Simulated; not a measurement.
# LaMoO3 (element-swapped structure): how the settings move a single-point run

Aim: see which settings change the result for LaMoO3 (element-swapped structure), by how much, and at what cost.

Computed with an electronic-structure code (reference: DFT LDA, plane waves, PAW, scalar-relativistic, collinear spin, unless a step's input says otherwise).

**1. Starting point**

It takes space group Pm-3m (No. 221, cubic). Conventional cell: a = 4.199 Å, b = 4.199 Å, c = 4.199 Å, α = 90.00°, β = 90.00°, γ = 90.00°. Around Mo (site symmetry m-3m) lie 6 O at 2.10 Å. O (site symmetry 4/mmm) is surrounded by 2 Mo at 2.10 Å and 4 La at 2.97 Å. La (site symmetry m-3m) has 12 O at 2.97 Å as nearest neighbours.

As a file:

```
CELL_PARAMETERS angstrom
4.19864 0.00000 0.00000
0.00000 4.19864 0.00000
0.00000 0.00000 4.19864
ATOMIC_POSITIONS crystal
Mo 0.00000 0.00000 0.00000
O 0.50000 0.00000 0.00000
O 0.00000 0.50000 0.00000
O 0.00000 0.00000 0.50000
La 0.50000 0.50000 0.50000
```

**2. Baseline**

input.yaml

```yaml
crystal:
  lattice:
    - [4.19863523, 0.0, 0.0]
    - [0.0, 4.19863523, 0.0]
    - [0.0, 0.0, 4.19863523]
  atoms:
    - { symbol: Mo, position: [0.0, 0.0, 0.0], spin: 0.7 }
    - { symbol: O, position: [0.5, 0.0, 0.0] }
    - { symbol: O, position: [0.0, 0.5, 0.0] }
    - { symbol: O, position: [0.0, 0.0, 0.5] }
    - { symbol: La, position: [0.5, 0.5, 0.5] }
kpoints:
  mp_grid: { grid: [4, 4, 4], shift: [0, 0, 0] }
magnetization:
  spin_polarized: true
scf:
  occupations: { method: gaussian, width: 0.0428 }
hamiltonian:
  pseudopotentials: { kind: paw }
  xc: lda
basis:
  ecutwfc: 420
output:
  forces: true
  stress: true
  eigenvalues: true
  write_density: true
  write_potential: true
  elf: true
  volumetric_format: npy
```

On the command line:

```console
$ dft run input.yaml --threads 1 --pin off --max-ram 2560MiB --backend cpu --events-out ev --progress --plain --runs-dir out
```

Output (excerpt; [...] marks lines left out):

```text
Warning: RAYON_NUM_THREADS=1 ignored (pool sized by the plan → 1); use --threads N
[...]
Pseudopotentials: kind: paw
Pseudopotential: Mo, paw, valence charge 14, recommended cutoff 420 eV (normal), Mo.paw
Pseudopotential: O, paw, valence charge 6, recommended cutoff 420 eV (normal), O.paw
Pseudopotential: La, paw, valence charge 11, recommended cutoff 420 eV (normal), La.paw
Functional definition: SPW92
[...]
Crystal: 5 atoms, lattice volume = 74.016 Å³
Basis set: ecut = 420 eV, 1419 PW (Γ)
Bands: 27, of which v1, the nominal top of the filled ones, is band 22 counted from 1 (21 counted from 0)
Symmetry: 48 space group operations
Space group: Pm-3m (ITA 221), of the structure as read, at distance tolerance 4.2e-5 Å
Magnetic group: BNS 221.92 (UNI 1594), of the structure as read, at distance tolerance 4.2e-5 Å
k-points: 10 of 64
[...]
Starting moments: Σ|m| = 0.7 μB on 1 of 5 sites
[...]
SCF iter   1: F=—  HF=-12586.235663 eV  |F-HF|=—  |Δ(HF+E_count)|=         —  Δρ=1.53e-1 (↑1.53e-1 ↓1.35e-1)  dr2=1.11e2  dr2_m=1.05e-1  M=0.124 μB ∫|m|=0.202 μB  β_m=0.30  ethr=3.10e-3  ⟨swp⟩=4.5  Hψ=1892  notcnv=0
[...]
spin=Collinear: Kerker preconditioning applied to the charge; magnetization (m = ρ↑ − ρ↓) channel mixes plain (no charge-response kernel on spin).
[...]
spin=Collinear: Resta preconditioning applied to the charge; magnetization (m = ρ↑ − ρ↓) channel mixes plain (no charge-response kernel on spin).
[...]
SCF iter  12: F=-12588.463981 eV  HF=-12588.463981 eV  |F-HF|=4.98e-10  |Δ(HF+E_count)|=  5.28e-11  Δρ=3.16e-7 (↑3.16e-7 ↓2.49e-7)  dr2=5.29e-10  dr2_m=2.55e-12  M=0.000 μB ∫|m|=0.000 μB  ethr=2.28e-12  ⟨swp⟩=11.2  Hψ=4115  notcnv=0
[...]
WARN: the starting moments were not kept: the SCF closed with an absolute magnetisation of 1.8e-6 μB, where they sum to 0.7 μB in size (1 site). That is at most 0.1 of that sum. Measured as dr2_m measures the in/out step, that magnetisation stands 4.6e-13 eV from none, at or under the [...]
SCF converged after 12 iterations
Magnetization: 0.0000 μB (21.5000 up, 21.5000 down)
Absolute magnetization: 0.0000 μB (∫|ρ↑−ρ↓|, with the PAW one-centre terms)
Spin contamination: 0.0000 ħ² per cell (⟨S²⟩ above its minimum at these occupations)
Per-site moments (μB) at R_I (Å): [(3.280042190472342e-7, 0.8659685161874999), (2.042883952914506e-7, 0.8659685161874999), (2.0428839560043663e-7, 0.8659685161874999), (2.0428839534855108e-7, 0.8659685161874999), (-3.2003776788565606e-7, 1.2246644201804675)]
Free energy (F): -12588.463981 eV
[...]
E sigma→0 (E₀):  -12588.463454 eV
Entropy (-TS):   -0.001054 eV (-0.211 meV/atom)
Fermi energy:    12.909963 eV
[...]
--- Forces (eV/Å), atoms counted from 1 ---
  atom   1  Mo    -0.00000000    -0.00000000    -0.00000000
  atom   2  O      0.00000000    -0.00000000     0.00000000
  atom   3  O      0.00000000     0.00000000    -0.00000000
  atom   4  O      0.00000000     0.00000000     0.00000000
  atom   5  La     0.00000000     0.00000000     0.00000000
[...]
--- Stress (GPa, compression-positive) ---
      -29.156310       0.000000      -0.000000
       -0.000000     -29.156310       0.000000
        0.000000       0.000000     -29.156310
  P = ⅓ Tr σ = -29.1563 GPa (-291.563 kbar)
--- Band table (eV; the first three rows and the last of 20) ---
[... band rows left out ...]
[...]
```

Wall time 5 s (1 thread of Arm Neoverse V2, shared host); peak memory 0.35 GiB.

**3. Changed: eigensolver.kind davidson**

Changes to input.yaml since step 2:

```diff
@@ -17,2 +17,3 @@
   occupations: { method: gaussian, width: 0.0428 }
+  eigensolver: { kind: davidson }
 hamiltonian:
@@ -26,5 +27 @@
   eigenvalues: true
-  write_density: true
-  write_potential: true
-  elf: true
-  volumetric_format: npy
```

On the command line:

```console
$ dft run input.yaml --threads 1 --pin off --max-ram 2560MiB --backend cpu --events-out ev --progress --plain --runs-dir out
```

Output (excerpt; [...] marks lines left out):

```text
Warning: RAYON_NUM_THREADS=1 ignored (pool sized by the plan → 1); use --threads N
[...]
[... 5 set-up lines as earlier in the session ...]
[...]
Crystal: 5 atoms, lattice volume = 74.016 Å³
Basis set: ecut = 420 eV, 1419 PW (Γ)
Bands: 27, of which v1, the nominal top of the filled ones, is band 22 counted from 1 (21 counted from 0)
[... 2 set-up lines as earlier in the session ...]
Magnetic group: BNS 221.92 (UNI 1594), of the structure as read, at distance tolerance 4.2e-5 Å
k-points: 10 of 64
[...]
Starting moments: Σ|m| = 0.7 μB on 1 of 5 sites
[...]
WARN: the starting moments were not kept: the SCF closed with an absolute magnetisation of 4.9e-6 μB, where they sum to 0.7 μB in size (1 site). That is at most 0.1 of that sum. Measured as dr2_m measures the in/out step, that magnetisation stands 3.0e-12 eV from none, at or under the [...]
Absolute magnetization: 0.0000 μB (∫|ρ↑−ρ↓|, with the PAW one-centre terms)
Spin contamination: 0.0000 ħ² per cell (⟨S²⟩ above its minimum at these occupations)
Per-site moments (μB) at R_I (Å): [(-8.43252599534493e-7, 0.8659685161874999), (-5.506375816773797e-7, 0.8659685161874999), (-5.506375816032957e-7, 0.8659685161874999), (-5.506375816312575e-7, 0.8659685161874999), (6.632478502056353e-7, 1.2246644201804675)]
Free energy (F): -12588.463981 eV
[...]
E sigma→0 (E₀):  -12588.463454 eV
Entropy (-TS):   -0.001054 eV (-0.211 meV/atom)
Fermi energy:    12.909954 eV
[...]
--- Forces (eV/Å), atoms counted from 1 ---
  atom   1  Mo    -0.00000000     0.00000000     0.00000000
  atom   2  O      0.00000000    -0.00000000    -0.00000000
  atom   3  O      0.00000000    -0.00000000     0.00000000
  atom   4  O      0.00000000    -0.00000000    -0.00000000
  atom   5  La     0.00000000     0.00000000     0.00000000
[...]
--- Stress (GPa, compression-positive) ---
      -29.156365       0.000000      -0.000000
        0.000000     -29.156365       0.000000
       -0.000000       0.000000     -29.156365
  P = ⅓ Tr σ = -29.1564 GPa (-291.564 kbar)
--- Band table (eV; the first three rows and the last of 20) ---
[... band rows left out ...]
[...]
```

It took 5.5 s on 1 thread of Arm Neoverse V2, shared host; peak memory 0.34 GiB.

Same state: the changed solver leaves the energy within 0.5 meV/atom.

**4. Changed: dr2_threshold 1.0e-05**

Changes to input.yaml since step 2:

```diff
@@ -17,2 +17,3 @@
   occupations: { method: gaussian, width: 0.0428 }
+  convergence: { dr2_threshold: 1.0e-05 }
 hamiltonian:
@@ -26,5 +27 @@
   eigenvalues: true
-  write_density: true
-  write_potential: true
-  elf: true
-  volumetric_format: npy
```

On the command line:

```console
$ dft run input.yaml --threads 1 --pin off --max-ram 2560MiB --backend cpu --events-out ev --progress --plain --runs-dir out
```

Output (excerpt; [...] marks lines left out):

```text
Warning: scf.convergence.dr2_threshold = 1e-5 eV is looser than this run's default, which is 1e-7 eV or tighter. The error in the forces grows as the threshold's square root, so leave the key out unless less accurate forces are enough
Warning: output.stress: scf.convergence.dr2_threshold = 1e-5 eV is looser than the 5e-10 eV advised for a printed stress (1e-10 eV for each atom of the cell: 5). What an SCF threshold leaves in a stress goes as its square root, and in the free energy as the threshold itself, and one [...]
Warning: RAYON_NUM_THREADS=1 ignored (pool sized by the plan → 1); use --threads N
[...]
[... 5 set-up lines as earlier in the session ...]
[...]
Crystal: 5 atoms, lattice volume = 74.016 Å³
Basis set: ecut = 420 eV, 1419 PW (Γ)
Bands: 27, of which v1, the nominal top of the filled ones, is band 22 counted from 1 (21 counted from 0)
[... 2 set-up lines as earlier in the session ...]
[...]
WARN: the starting moments were not kept: the SCF closed with an absolute magnetisation of 1.8e-6 μB, where they sum to 0.7 μB in size (1 site). That is at most 0.1 of that sum. Measured as dr2_m measures the in/out step, that magnetisation stands 4.9e-13 eV from none, at or under the [...]
SCF converged after 12 iterations
Magnetization: 0.0000 μB (21.5000 up, 21.5000 down)
Absolute magnetization: 0.0000 μB (∫|ρ↑−ρ↓|, with the PAW one-centre terms)
Spin contamination: 0.0000 ħ² per cell (⟨S²⟩ above its minimum at these occupations)
Per-site moments (μB) at R_I (Å): [(2.912095254105274e-7, 0.8659685161874999), (2.1738546731962848e-7, 0.8659685161874999), (2.1738546726505068e-7, 0.8659685161874999), (2.173854672637843e-7, 0.8659685161874999), (-3.243800231548038e-7, 1.2246644201804675)]
Free energy (F): -12588.463981 eV
[...]
E sigma→0 (E₀):  -12588.463454 eV
Entropy (-TS):   -0.001054 eV (-0.211 meV/atom)
Fermi energy:    12.909965 eV
[...]
--- Forces (eV/Å), atoms counted from 1 ---
  atom   1  Mo    -0.00000000     0.00000000    -0.00000000
  atom   2  O     -0.00000000    -0.00000000    -0.00000000
  atom   3  O      0.00000000     0.00000000    -0.00000000
  atom   4  O      0.00000000     0.00000000     0.00000000
  atom   5  La    -0.00000000    -0.00000000    -0.00000000
[...]
--- Stress (GPa, compression-positive) ---
      -29.156312      -0.000000       0.000000
        0.000000     -29.156312       0.000000
       -0.000000       0.000000     -29.156312
  P = ⅓ Tr σ = -29.1563 GPa (-291.563 kbar)
--- Band table (eV; the first three rows and the last of 20) ---
[... band rows left out ...]
[...]
```

It took 4.4 s on 1 thread of Arm Neoverse V2, shared host; peak memory 0.34 GiB.

Energy and cycle count are those of the reference, so the change (convergence setting) left the result and the number of cycles as they were.

[end of part 1 of 2]
